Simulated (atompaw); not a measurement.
# P: generating and testing a PAW (atompaw) potential

Do these settings give a usable potential? It is generated, then checked for scattering, ghosts and hardness.

Program: atompaw 4.2.0.5. Reference atom: LDA (PW92), scalar-relativistic, spherical and spin-unpolarised. All values are calculated.

### Step 1. The design

The settings as typed:

| Item | Value |
| --- | --- |
| element | phosphorus (P, Z = 15) |
| type | PAW |
| frozen core | [Ne] |
| valence charge | 5 |
| reference configuration | 3s1.75 3p3.25 |
| partial waves | 3s (bound): rc 1.55 bohr; 3s channel at 1.65 Ry: rc 1.55 bohr; 3p (bound): rc 1.55 bohr; 3p channel at 0.8 Ry: rc 1.45 bohr |
| local potential | troulliermartins scheme with l = 2 at -0.5 Ry, radius 1.50 bohr |
| core correction | smooth core density matched at 1.15 bohr |
| augmentation charge | gaussian compensation charge, radius 1.15 bohr; PAW radius 1.55 bohr; waves and projectors: custom polynom vanderbiltortho |

### Step 2. The generation run

P.input reads:

```
P 15
LDA-PW scalarrelativistic loggrid 1500 logderivrange -3 5 201
3 3 0 0 0 0
3 0 1.75
3 1 3.25
0 0 0
c
c
v
c
v
1
1.55 1.15 1.50 1.15
y
1.65
n
y
0.8
n
custom polynom vanderbiltortho gaussian
2 -0.5 troulliermartins
1.55
1.55
1.55
1.45
PWSCFOUT
UPFDX 0.0125d0 UPFXMIN -7.d0 UPFZMESH 15.d0
END
```

Started as:

```bash
$ atompaw < P.input > P.log
```

What the program wrote to the file P (summary file):

```text
 Completed calculations for P (AE)

 Exchange-correlation type: LDA, Perdew-Wang correlation

 Radial integration grid is logarithmic 
 r0 =   5.3031253E-04 h =   7.9546880E-03   n =      1500 rmax =   8.0000000E+01

 Scalar relativistic calculation

 AEatom converged in  31 iterations
   nz     =  15.00
   delta  =       5.676523962170E-18

 All Electron Orbital energies:         
  n  l      occupancy      energy
  1  0      2.0000000E+00 -1.5261627E+02
  2  0      2.0000000E+00 -1.2754048E+01
  3  0      1.7500000E+00 -1.0436638E+00
  2  1      6.0000000E+00 -9.1795553E+00
  3  1      3.2500000E+00 -4.2189351E-01

 Total energy
   Total                    :     -681.42200372152047

 ---
 Completed calculations for P (SC)

 Exchange-correlation type: LDA, Perdew-Wang correlation

 Radial integration grid is logarithmic 
 r0 =   5.3031253E-04 h =   7.9546880E-03   n =      1500 rmax =   8.0000000E+01

 Scalar relativistic calculation

 SCatom converged in   1 iterations
   nz     =  15.00
   delta  =       2.221306912102E-17

 Valence Electron Orbital energies:         
  n  l      occupancy      energy
   3  0      1.7500000E+00 -1.0436638E+00
   3  1      3.2500000E+00 -4.2189351E-01

 Total energy
   Total                    :     -681.42200372222987
   Valence                  :      -52.67029174143894

 PAW parameters: 
       lmax =            1
         rc =    1.5591216668406103     
        irc =         1005
   rc_shape =    1.1522590779859019     
    rc_vloc =    1.5102767012112630     
    rc_core =    1.1522590779859019     
   Vloc: Norm-conserving Troullier-Martins with l= 2;e=  -5.0000E-01
   Projector type: polynomial pseudization + Vanderbilt ortho.
   Gaussian compensation charge shape with gausstol =   1.0000E-04

 Number of basis functions     4
 No.   n  nodes  l      Energy         Cp coeff         Occ
  1    3    2    0   -0.1043664E+01  0.1074444E+03  0.1750000E+01
  2  999    3    0    0.1650000E+01  0.1085940E+02  0.0000000E+00
  3    3    1    1   -0.4218935E+00  0.4399878E+03  0.3250000E+01
  4  999    2    1    0.8000000E+00  0.1168296E+03  0.0000000E+00

 Eigenvalues of overlap operator (in the basis of projectors):
    1        1.96477389E-01
    2        1.66233797E+00
    3        1.06044315E+03
    4        2.92660072E+04

 Orbital leakage outside PAW augmentation regions
   orb  is_core?  %out_of_sphere
   1 0    T           0.00
   2 0    T           0.10
   3 0    F          64.00
   2 1    T           0.18
   3 1    F          77.94

 Summary of PAW energies
   Total valence energy     :    -52.67029862629568
   Smooth energy            :     46.09684009449165
   One center               :    -98.76713872078733
   Smooth kinetic           :      4.63604180895326
   Vloc energy              :     -0.21640812009257
   Smooth exch-corr         :     -4.74143958913492
   One-center xc            :    -38.91403282947233
```

Run time: 1.7 s. Hardware: 1 thread, shared host.

All-electron and pseudo partial waves u(r) = r·R(r), from the program's wave files:

```tsv
r (bohr)	3s AE	3s PS
0.060	0.2005	0.0138
0.119	0.0637	0.0282
0.179	-0.1293	0.0444
0.238	-0.2771	0.0627
0.298	-0.3609	0.0842
0.358	-0.3820	0.1091
0.417	-0.3542	0.1373
0.477	-0.2906	0.1700
0.537	-0.2039	0.2065
0.596	-0.1056	0.2460
0.656	-0.0001	0.2895
0.715	0.1038	0.3349
0.775	0.2058	0.3830
0.835	0.3013	0.4323
0.894	0.3875	0.4809
0.954	0.4662	0.5295
1.013	0.5345	0.5755
1.073	0.5946	0.6193
1.133	0.6457	0.6594
1.192	0.6874	0.6944
1.252	0.7218	0.7248
1.312	0.7486	0.7497
1.371	0.7682	0.7685
1.431	0.7820	0.7820
1.490	0.7900	0.7900
1.550	0.7932	0.7932
```

### Step 3. Does it scatter like the atom?

Taken from the files of the generation run. The phase is arctan(r·u′/u) with u = r·R, unwrapped, with energies in Ry. A pole is an energy at which the radial function vanishes at the test radius. The pseudo phase is shifted by a multiple of π to meet the all-electron one at the reference energy. Levels narrower than the energy grid can be missing from the poles. The last column is the largest difference on the grid between −1 and +1 Ry.

| channel | radius (bohr) | reference (Ry) | poles AE | poles PS | window around the reference with phases within 0.05 rad (Ry) | largest difference near zero (rad) |
| --- | --- | --- | --- | --- | --- | --- |
| s | 1.56 | -1.04 | 4.84 | 4.84 | the whole range | 0.000 |
| p | 1.56 | -0.42 | none | none | the whole range | 0.000 |

Phases (rad) along the scan:

```tsv
E (Ry)	s AE	s PS	p AE	p PS
-3.00	0.958	0.958	1.118	1.117
-2.52	0.844	0.844	1.065	1.064
-2.04	0.674	0.674	0.993	0.992
-1.56	0.415	0.415	0.893	0.893
-1.08	0.040	0.040	0.746	0.746
-0.60	-0.391	-0.391	0.522	0.522
-0.12	-0.750	-0.750	0.184	0.184
0.36	-0.994	-0.994	-0.246	-0.246
0.84	-1.154	-1.154	-0.645	-0.645
1.32	-1.263	-1.263	-0.928	-0.929
1.80	-1.341	-1.341	-1.114	-1.114
2.28	-1.400	-1.400	-1.238	-1.239
2.76	-1.445	-1.445	-1.325	-1.327
3.24	-1.482	-1.482	-1.389	-1.392
3.72	-1.513	-1.513	-1.439	-1.443
4.20	-1.540	-1.540	-1.479	-1.486
4.68	-1.563	-1.563	-1.512	-1.522
```

### Step 4. Plane-wave convergence, by spherical Bessel functions

This step uses the generator's waves and projectors in a separate script. Basis: spherical Bessel functions vanishing at 20 bohr, q² up to the cutoff; potential fixed at the reference.

All-electron valence levels (Ry): 3s -1.0437, 3p -0.4219. The lowest levels of each channel (Ry) by cutoff; the last column sums, over occupied levels, occupation times the distance from the level at 400 Ry. A positive value at high cutoff is not a bound level.

```tsv
cutoff (Ry)	s #1	s #2	p #1	d #1	f #1	Σ f·Δε (mRy)
8	-1.0574	-0.0287	-0.4148	0.0654	0.1149	47.0
12	-1.0585	-0.0288	-0.4161	0.0652	0.1149	44.7
18	-3.1065	-1.0313	-0.4191	0.0650	0.1149	30.6
21	-8.6682	-1.0425	-0.4204	0.0650	0.1149	7.0
30	-18.1632	-1.0433	-0.4218	0.0649	0.1149	0.9
40	-21.2883	-1.0436	-0.4219	0.0648	0.1149	0.3
400	-21.7719	-1.0437	-0.4219	0.0648	0.1149	0.0
```

The sum stays within 10 mRy from 21 Ry and within 1 mRy from 30 Ry. The sum leaves out empty levels, which can need more. Ghost test: ghost state, bound below the all-electron valence or empty levels of the same l: s at -296.2 eV.

### Step 5. What came out

| quantity | value |
| --- | --- |
| cutoffs for 10 and 1 mRy, occupied levels | 21 Ry and 30 Ry |
| bound ghosts | s at -296.22 eV |
| largest phase difference near zero energy, channels read | 0.000 rad |
| lowest eigenvalue of the overlap (Bessel basis) | 0.157 (s) |
| share of valence orbitals outside the PAW sphere | 3s 64 %, 3p 78 % |
| UPF file | written |

**Reading.** A bound ghost (s) makes it unfit for use: electrons can fall into a state that the atom doesn't have. It counts as soft on the atom at that tolerance, with 21 Ry needed at the looser tolerance. Near zero energy the phases of the channels with partial waves agree within 0.001 rad. All of this concerns the isolated atom, not yet a solid.
